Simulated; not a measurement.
# BClH5NSi: ladder of methods at one geometry, by script

Aim: a ladder of methods at one geometry, for BClH5NSi, run from a script.

Program: an electronic-structure code, driven from Python. The levels of theory stand in the script. These are calculated values, not measurements.

**1. Starting point**

Bond lengths: B1–Si2 1.876 Å, Si2–N3 1.775 Å, Si2–Cl4 2.050 Å, B1–H5 1.229 Å, B1–H6 1.220 Å, Si2–H7 1.498 Å, N3–H8 1.067 Å, N3–H9 1.026 Å. Angles: B1–Si2–N3 109.0°, B1–Si2–Cl4 111.3°, B1–Si2–H7 108.8°, N3–Si2–Cl4 109.7°, N3–Si2–H7 109.8°, Cl4–Si2–H7 108.2°, Si2–B1–H5 121.8°, Si2–B1–H6 123.2°, H5–B1–H6 114.9°, Si2–N3–H8 106.2°, Si2–N3–H9 111.2°, H8–N3–H9 109.9°.

No structure file is read: the coordinates are typed or built in the script.

**2. The script**

bclh5nsi.py reads:

```python
"""BClH5NSi at several levels of theory."""

import dft as az

geometry_ang = [
    ("B", (-0.5347, 1.3569, -0.5971)),
    ("Si", (0.3646, -0.2719, -0.3536)),
    ("N", (0.3891, -0.6647, 1.3771)),
    ("Cl", (-0.5434, -1.7864, -1.3948)),
    ("H", (-0.7259, 1.8297, -1.7149)),
    ("H", (-1.0222, 1.9957, 0.3213)),
    ("H", (1.7661, -0.1307, -0.8624)),
    ("H", (0.9551, -1.565, 1.4694)),
    ("H", (-0.5602, -0.8099, 1.7379)),
]
mol = az.Crystal.molecule()
for symbol, xyz in geometry_ang:
    mol = mol.atom(symbol, xyz)

setup = mol.calculation().basis(gaussian="cc-pVDZ")

methods = ["mp2", "ccsd", "ccsd_t"]
reports = [setup.correlation(m).run(threads=1, pin="off").report for m in methods]
print(f"Hartree-Fock reference {reports[0]['reference_energy_ev'] / 27.211386246:.6f} Ha")
best = reports[-1]["free_energy_ev"] - reports[-1]["reference_energy_ev"]
for method, each in zip(methods, reports):
    gained = each["free_energy_ev"] - each["reference_energy_ev"]
    print(f"{method:8s} total {each['free_energy_ev'] / 27.211386246:.6f} Ha  correlation {gained:9.4f} eV  ({100 * gained / best:.1f} % of the last)")
```

**3. The input behind the calls**

The engine receives this input (first run):

```yaml
crystal:
  periodic: [false, false, false]
  atoms:
    - { symbol: B, position_ang: [-0.5347, 1.3569, -0.5971] }
    - { symbol: Si, position_ang: [0.3646, -0.2719, -0.3536] }
    - { symbol: "N", position_ang: [0.3891, -0.6647, 1.3771] }
    - { symbol: Cl, position_ang: [-0.5434, -1.7864, -1.3948] }
    - { symbol: H, position_ang: [-0.7259, 1.8297, -1.7149] }
    - { symbol: H, position_ang: [-1.0222, 1.9957, 0.3213] }
    - { symbol: H, position_ang: [1.7661, -0.1307, -0.8624] }
    - { symbol: H, position_ang: [0.9551, -1.565, 1.4694] }
    - { symbol: H, position_ang: [-0.5602, -0.8099, 1.7379] }
basis:
  gaussian:
    orbitals: cc-pVDZ
correlation:
  method: mp2
```

**4. The run**

Command:

```bash
$ python bclh5nsi.py
```

Standard output:

```text
Hartree-Fock reference -830.512477 Ha
mp2      total -830.997705 Ha  correlation  -13.2037 eV  (87.9 % of the last)
ccsd     total -831.050950 Ha  correlation  -14.6526 eV  (97.6 % of the last)
ccsd_t   total -831.064257 Ha  correlation  -15.0147 eV  (100.0 % of the last)
```

It took 10 s on 1 thread of Arm Neoverse V2, shared host; peak memory 0.34 GiB.

**5. Inputs of later runs**

The engine's inputs for the other runs:

Run 2, against run 1:

```diff
@@ -17 +17 @@
-  method: mp2
+  method: ccsd
```

Run 3, against run 1:

```diff
@@ -17 +17 @@
-  method: mp2
+  method: ccsd_t
```

**6. Run by run**

The 3 runs, in the order started:

| run | method | energy (eV) | iterations in all | CPU time (s) |
| --- | --- | --- | --- | --- |
| 1 | mp2 | -22612.5995 | 14 | 1.1 |
| 2 | ccsd | -22614.0484 | 20 | 3.5 |
| 3 | ccsd_t | -22614.4105 | 20 | 5.1 |

Correlation energies (total less mean field):

```
method  correlation (eV)  share of the last  miss against the last (eV)  CPU time (s)
   mp2           -13.204             87.9 %                      +1.811           1.1
  ccsd           -14.653             97.6 %                      +0.362           3.5
ccsd_t           -15.015            100.0 %                      +0.000           5.1
```

**7. Summary of results**

```
                    quantity       value
               runs compared           3
correlation energy, last run  -15.015 eV
```

In words: mp2 catches 88 % of the correlation energy of ccsd_t. In CPU time, run 3 (ccsd_t) cost about 4.7 times as much as run 1 (mp2). What to keep in mind:
- The geometry is a force-field or estimated start, not a minimum of this method, and the basis set is short of its limit. A lower total doesn't mark the better method: functionals have no common bound, and MP2 and coupled cluster aren't variational.
- Inner cores stay frozen, so this is valence correlation.
- For Al to Cl the sets with a tight d function, cc-pV(X+d)Z, are usual.
